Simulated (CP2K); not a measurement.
# CaI (SMILES [Ca][I]): PM6

Aim: the vertical ionisation energy of CaI at PM6, from 2 runs. 

The results are computed with CP2K 2026.2.

13 further runs of the same task are left out: 9 that didn't finish, 4 set aside as unsound or not needed.

**1. The system as given**

The species is CaI (2 atoms), meant as a doublet with charge 0. SMILES: `[Ca][I]`. The shape is that of a PBE0-D4/def2-TZVP optimisation.

Bond lengths: Ca1–I2 2.825 Å.

**2. A single-point energy at PM6**

Contents of calc.inp:

```
&GLOBAL
  PROJECT calc
  RUN_TYPE ENERGY
  PRINT_LEVEL MEDIUM
&END GLOBAL
&FORCE_EVAL
  METHOD Quickstep
  &DFT
    CHARGE 0
    MULTIPLICITY 2
    UKS T
    &QS
      METHOD PM6
      EPS_DEFAULT 1.0E-10
      &SE
        &COULOMB
          CUTOFF [angstrom] 50
          RC_RANGE [angstrom] 0
        &END COULOMB
        &EXCHANGE
          CUTOFF [angstrom] 50
          RC_RANGE [angstrom] 0
        &END EXCHANGE
      &END SE
    &END QS
    ! isolated system
    &POISSON
      PERIODIC NONE
      POISSON_SOLVER ANALYTIC
    &END POISSON
    ! SCF settings
    &SCF
      SCF_GUESS ATOMIC
      EPS_SCF 1.0E-06
      MAX_SCF 100
      ADDED_MOS 4
      &DIAGONALIZATION
        ALGORITHM STANDARD
      &END DIAGONALIZATION
      &MIXING
        METHOD DIRECT_P_MIXING
        ALPHA 0.4
      &END MIXING
    &END SCF
    ! extra output
    &PRINT
      &MOMENTS
        PERIODIC F
        REFERENCE COM
        MAX_MOMENT 1
      &END MOMENTS
      &MO ON
        ENERGIES T
        OCCUPATION_NUMBERS T
        NDIGITS 6
        &EACH
          QS_SCF 0
        &END EACH
        ADD_LAST NUMERIC
      &END MO
      &HIRSHFELD OFF
      &END HIRSHFELD
    &END PRINT
  &END DFT
  &SUBSYS
    &CELL
      ABC [angstrom] 12 12 14.8
      PERIODIC NONE
    &END CELL
    &COORD
      Ca     6.000000     6.000000     5.987580
      I      6.000000     6.000000     8.812420
    &END COORD
  &END SUBSYS
&END FORCE_EVAL
```

Command:

```sh
$ OMP_NUM_THREADS=1 cp2k.psmp -i calc.inp > calc.out 2>&1
```

Log, shortened:

```text
CP2K| version string:                                       CP2K version 2026.2
[...]
 GLOBAL| Method name                                                        CP2K
[...]
 GLOBAL| Run type                                                         ENERGY
[...]
                             - Atoms:                                          2
[...]
                             - Spherical basis functions:                     13
[...]
 Number of electrons:                                                          5
[...]
     1 P_Mix/Diag. 0.40E+00    0.0     0.74981358        -9.2242094803 -9.22E+00
[...]
    22 DIIS/Diag.  0.11E-06    0.0     0.00000057        -9.8373043620 -2.14E-11
  *** SCF run converged in    22 steps ***
  Core-core repulsion energy [eV]:                             56.92422223692156
  Core Hamiltonian energy [eV]:                              -449.40782396547451
  Two-electron integral energy [eV]:                          249.59387324005399
  Electronic energy [eV]:                                    -324.61088734544751
  Total energy [eV]:                                         -267.68666510852597
  Atomic reference energy [eV]:                               266.89691045444323
  Heat of formation [kcal/mol]:                               -18.21217641888824
[...]
 SE_DIPOLE| Moment [Debye]          0.00000000       0.00000000       4.68501069
 SE_DIPOLE| Derivative [a.u.]       0.00000000       0.00000000       0.00000000
 ENERGY| Total FORCE_EVAL ( QS ) energy [hartree]             -9.837304362013537
[...]
```

Run time: 0.22 s. Hardware: 1 thread of Arm Neoverse V2, shared host.

**3. The singlet cation, same level**

Contents of calc.inp:

```
&global
   project_name calc
   run_type ENERGY
   print_level MEDIUM
&end global

&force_eval
   method QUICKSTEP
   &dft
      charge 1
      multiplicity 1
      &qs
         method PM6
         eps_default 1.0E-10
         &se
            &coulomb
               cutoff [angstrom] 50
               rc_range [angstrom] 0
            &end coulomb
            &exchange
               cutoff [angstrom] 50
               rc_range [angstrom] 0
            &end exchange
         &end se
      &end qs
      ! isolated system
      &poisson
         periodic NONE
         poisson_solver ANALYTIC
      &end poisson
      ! SCF settings
      &scf
         scf_guess ATOMIC
         eps_scf 1.0E-06
         max_scf 100
         added_mos 4
         &diagonalization
            algorithm STANDARD
         &end diagonalization
         &mixing
            method DIRECT_P_MIXING
            alpha 0.4
         &end mixing
      &end scf
      ! extra output
      &print
         &moments
            periodic F
            reference COM
            max_moment 1
         &end moments
         &mo ON
            energies T
            occupation_numbers T
            ndigits 6
            &each
               qs_scf 0
            &end each
            add_last NUMERIC
         &end mo
         &hirshfeld OFF
         &end hirshfeld
      &end print
   &end dft
   &subsys
      ! box in angstrom
      &cell
         abc [angstrom] 12 12 14.8
         periodic NONE
      &end cell
      &coord
         Ca     6.000000     6.000000     5.987580
         I      6.000000     6.000000     8.812420
      &end coord
   &end subsys
&end force_eval
```

Command:

```sh
$ OMP_NUM_THREADS=1 cp2k.psmp -i calc.inp -o calc.out
```

Log, shortened:

```text
CP2K| version string:                                       CP2K version 2026.2
[...]
 GLOBAL| Method name                                                        CP2K
[...]
 GLOBAL| Run type                                                         ENERGY
[...]
                             - Atoms:                                          2
[...]
                             - Spherical basis functions:                     13
[...]
 Number of electrons:                                                          8
[...]
     1 P_Mix/Diag. 0.40E+00    0.0     0.42247099       -10.4504846486 -1.05E+01
[...]
    17 DIIS/Diag.  0.12E-06    0.0     0.00000071        -9.5932360748 -8.58E-08
  *** SCF run converged in    17 steps ***
  Core-core repulsion energy [eV]:                             56.92422223692156
  Core Hamiltonian energy [eV]:                              -435.36666951990412
  Two-electron integral energy [eV]:                          234.79443604980571
  Electronic energy [eV]:                                    -317.96945149500124
  Total energy [eV]:                                         -261.04522925807970
  Atomic reference energy [eV]:                               266.89691045444323
  Heat of formation [kcal/mol]:                               134.94298481727182
[...]
 SE_DIPOLE| Moment [Debye]          0.00000000      -0.00000000      16.96480965
 SE_DIPOLE| Derivative [a.u.]       0.00000000       0.00000000       0.00000000
 ENERGY| Total FORCE_EVAL ( QS ) energy [hartree]             -9.593236074804906
[...]
```

It took 0.2 s on 1 thread of Arm Neoverse V2, shared host.

**4. Results**

At PM6:

| quantity | value |
| --- | --- |
| doublet CaI: total energy | -9.83730 Eh |
| doublet CaI: dipole moment | 4.69 D |
| doublet CaI: HOMO energy (highest over α and β) | -6.71 eV |
| doublet CaI: LUMO energy (lowest over α and β) | -0.77 eV |
| doublet CaI: heat of formation | -18.2 kcal/mol |
| singlet cation: total energy | -9.59324 Eh |
| singlet cation: HOMO energy | -12.55 eV |
| singlet cation: LUMO energy | -6.55 eV |
| singlet cation: HOMO–LUMO gap | 6.00 eV |
| singlet cation: heat of formation | 134.9 kcal/mol |
| vertical ionisation energy (to the singlet cation) | 6.641 eV |

What this shows: Removing an electron at fixed nuclei costs 6.64 eV (641 kJ/mol). Only the singlet of the ionised species was computed; a triplet could lie lower.
